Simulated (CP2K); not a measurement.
# CH3AlFN (SMILES [F][Al]1[CH2][NH]1): GFN1-xTB

Aim: the energy change on altering one bond length of CH3AlFN at GFN1-xTB, from 2 runs. 

Program for the calculation: CP2K 2026.2.

3 further runs of the same task are left out: 3 set aside as unsound or not needed.

## Step 1: Starting point

CH3AlFN has 7 atoms, charge 0, and is taken as a singlet. As SMILES, `[F][Al]1[CH2][NH]1`. The shape comes from GFN2-xTB, which is rough for such elements, and wasn't checked as a minimum.

Bond lengths: F1–Al2 1.647 Å, Al2–C3 1.927 Å, Al2–N4 1.751 Å, C3–N4 1.552 Å, C3–H5 1.088 Å, C3–H6 1.088 Å, N4–H7 1.010 Å. Some angles: F1–Al2–C3 160.7°, F1–Al2–N4 149.6°, C3–Al2–N4 49.6°, Al2–C3–N4 59.3°, Al2–N4–C3 71.1°, Al2–C3–H5 123.8°, Al2–C3–H6 123.9°, N4–C3–H5 113.8°, N4–C3–H6 113.8°, Al2–N4–H7 173.3°.

## Step 2: The energy at GFN1-xTB

calc.inp

```
&GLOBAL
  PROJECT calc
  RUN_TYPE ENERGY
  PRINT_LEVEL MEDIUM
&END GLOBAL
&FORCE_EVAL
  METHOD QS
  &DFT
    &QS
      METHOD XTB
      EPS_DEFAULT 1.0E-10
      &XTB
        GFN_TYPE 1
        CHECK_ATOMIC_CHARGES F
      &END XTB
    &END QS
    &POISSON
      PERIODIC NONE
      POISSON_SOLVER ANALYTIC
    &END POISSON
    ! SCF settings
    &SCF
      SCF_GUESS ATOMIC
      EPS_SCF 1.0E-06
      MAX_SCF 100
      ADDED_MOS 2
      &DIAGONALIZATION
        ALGORITHM STANDARD
      &END DIAGONALIZATION
      &MIXING
        METHOD BROYDEN_MIXING
        ALPHA 0.3
        NBUFFER 8
      &END MIXING
      &SMEAR ON
        METHOD FERMI_DIRAC
        ELECTRONIC_TEMPERATURE [K] 300
      &END SMEAR
    &END SCF
    ! extra output
    &PRINT
      &MOMENTS
        PERIODIC F
        REFERENCE COM
        MAX_MOMENT 1
      &END MOMENTS
      &MO ON
        ENERGIES T
        OCCUPATION_NUMBERS T
        NDIGITS 6
        &EACH
          QS_SCF 0
        &END EACH
        ADD_LAST NUMERIC
      &END MO
      &HIRSHFELD OFF
      &END HIRSHFELD
    &END PRINT
  &END DFT
  ! atoms, cell and kinds
  &SUBSYS
    &CELL
      ABC 14 16.2 14.9
      PERIODIC NONE
    &END CELL
    &COORD
      SCALED T
      F    0.42806179   0.37189105   0.59817919
      Al   0.45569107   0.46217870   0.55441409
      C    0.49733321   0.57523179   0.54482483
      N    0.46544393   0.52638981   0.46033423
      H    0.57193821   0.59394475   0.54349799
      H    0.45225107   0.62810895   0.56006174
      H    0.46818393   0.55779167   0.40182081
    &END COORD
  &END SUBSYS
&END FORCE_EVAL
```

Run with:

```console
$ OMP_NUM_THREADS=1 cp2k.psmp -i calc.inp > calc.out 2>&1
```

The program printed, shortened:

```text
CP2K| version string:                                       CP2K version 2026.2
[...]
 GLOBAL| Method name                                                        CP2K
[...]
 GLOBAL| Run type                                                         ENERGY
[...]
                             - Atoms:                                          7
[...]
                             - Spherical basis functions:                     27
[...]
 Number of electrons:                                                         22
[...]
     1 NoMix/Diag. 0.30E+00    0.0     1.22082487       -13.1501047619 -1.32E+01
[...]
    66 Broy./Diag. 0.30E+00    0.0     0.00000027       -13.3243899320  2.58E-06
  *** SCF run converged in    66 steps ***
[...]
  Fermi energy:                                                -0.34145435251459
[...]
 TB_DIPOLE| Moment [Debye]          0.69292804       1.92780892       0.38835152
 TB_DIPOLE| Derivative [a.u.]       0.00000000       0.00000000       0.00000000
[...]
 ENERGY| Total FORCE_EVAL ( QS ) energy [hartree]            -13.324389931991737
[...]
```

Wall time 1.2 s (1 thread of Intel Xeon 6975P-C (Granite Rapids), shared host); peak memory 0.19 GiB.

## Step 3: The distorted shape

job.inp

```
&FORCE_EVAL
 METHOD QUICKSTEP
 &DFT
  &QS
   METHOD XTB
   EPS_DEFAULT 1.0E-10
   &XTB
    GFN_TYPE 1
    CHECK_ATOMIC_CHARGES F
   &END XTB
  &END QS
  &POISSON
   PERIODIC NONE
   POISSON_SOLVER ANALYTIC
  &END POISSON
  &SCF
   SCF_GUESS ATOMIC
   EPS_SCF 1.0E-06
   MAX_SCF 100
   ADDED_MOS 2
   &DIAGONALIZATION
    ALGORITHM STANDARD
   &END DIAGONALIZATION
   &MIXING
    METHOD BROYDEN_MIXING
    ALPHA 0.3
    NBUFFER 8
   &END MIXING
   &SMEAR ON
    METHOD FERMI_DIRAC
    ELECTRONIC_TEMPERATURE [K] 300
   &END SMEAR
  &END SCF
  &PRINT
   &MOMENTS
    PERIODIC F
    REFERENCE COM
    MAX_MOMENT 1
   &END MOMENTS
   &MO ON
    ENERGIES T
    OCCUPATION_NUMBERS T
    NDIGITS 6
    &EACH
     QS_SCF 0
    &END EACH
    ADD_LAST NUMERIC
   &END MO
   &HIRSHFELD OFF
   &END HIRSHFELD
  &END PRINT
 &END DFT
 &SUBSYS
  &CELL
   ABC 14.4 16.2 14.9
   PERIODIC NONE
  &END CELL
  &COORD
   SCALED T
   F    0.41736576   0.37189105   0.59817919
   Al   0.44422757   0.46217870   0.55441409
   C    0.48471299   0.57523179   0.54482483
   N    0.45370951   0.52638981   0.46033423
   H    0.58263424   0.60049488   0.54303356
   H    0.44088312   0.62810895   0.56006174
   H    0.45637340   0.55779167   0.40182081
  &END COORD
 &END SUBSYS
&END FORCE_EVAL
&GLOBAL
 PROJECT_NAME job
 RUN_TYPE ENERGY
 PRINT_LEVEL MEDIUM
&END GLOBAL
```

Run with:

```console
$ OMP_NUM_THREADS=1 cp2k.psmp job.inp > job.out
```

The program printed, shortened:

```text
CP2K| version string:                                       CP2K version 2026.2
[...]
 GLOBAL| Method name                                                        CP2K
[...]
 GLOBAL| Run type                                                         ENERGY
[...]
                             - Atoms:                                          7
[...]
                             - Spherical basis functions:                     27
[...]
 Number of electrons:                                                         22
[...]
     1 NoMix/Diag. 0.30E+00    0.0     1.20033448       -13.1165167492 -1.31E+01
[...]
    64 Broy./Diag. 0.30E+00    0.0     0.00000034       -13.2859525666 -1.25E-06
  *** SCF run converged in    64 steps ***
[...]
  Fermi energy:                                                -0.34502112910998
[...]
 TB_DIPOLE| Moment [Debye]          0.42345194       1.83226396       0.29192541
 TB_DIPOLE| Derivative [a.u.]       0.00000000       0.00000000       0.00000000
[...]
 ENERGY| Total FORCE_EVAL ( QS ) energy [hartree]            -13.285952566612169
[...]
```

It took 1.1 s on 1 thread of Intel Xeon 6975P-C (Granite Rapids), shared host; peak memory 0.19 GiB.

## Step 4: What came out

Level: GFN1-xTB.

| quantity | value |
| --- | --- |
| first shape: total energy | -13.32439 Eh |
| first shape: dipole moment (from atomic charges alone) | 2.09 D |
| first shape: HOMO energy | -10.18 eV |
| first shape: LUMO energy | -8.41 eV |
| first shape: HOMO–LUMO gap | 1.77 eV |
| first shape: dispersion energy | -3.92 kJ/mol |
| distorted shape: total energy | -13.28595 Eh |
| distorted shape: dipole moment (from atomic charges alone) | 1.90 D |
| distorted shape: HOMO energy | -10.34 eV |
| distorted shape: LUMO energy | -8.49 eV |
| distorted shape: HOMO–LUMO gap | 1.85 eV |
| distorted shape: dispersion energy | -4.36 kJ/mol |
| energy change with the C3–H5 bond stretched from 1.088 to 1.469 Å | 1.046 eV |

**Reading.** With the C3–H5 bond stretched from 1.088 to 1.469 Å the energy rises by 1.05 eV (24 kcal/mol). The first shape isn't relaxed at this level, so the change isn't measured from a minimum. The dipole (first shape) comes from point charges on the atoms alone, without atomic dipoles, so it is partial. The dipole (distorted shape) comes from point charges on the atoms alone, without atomic dipoles, so it is partial.
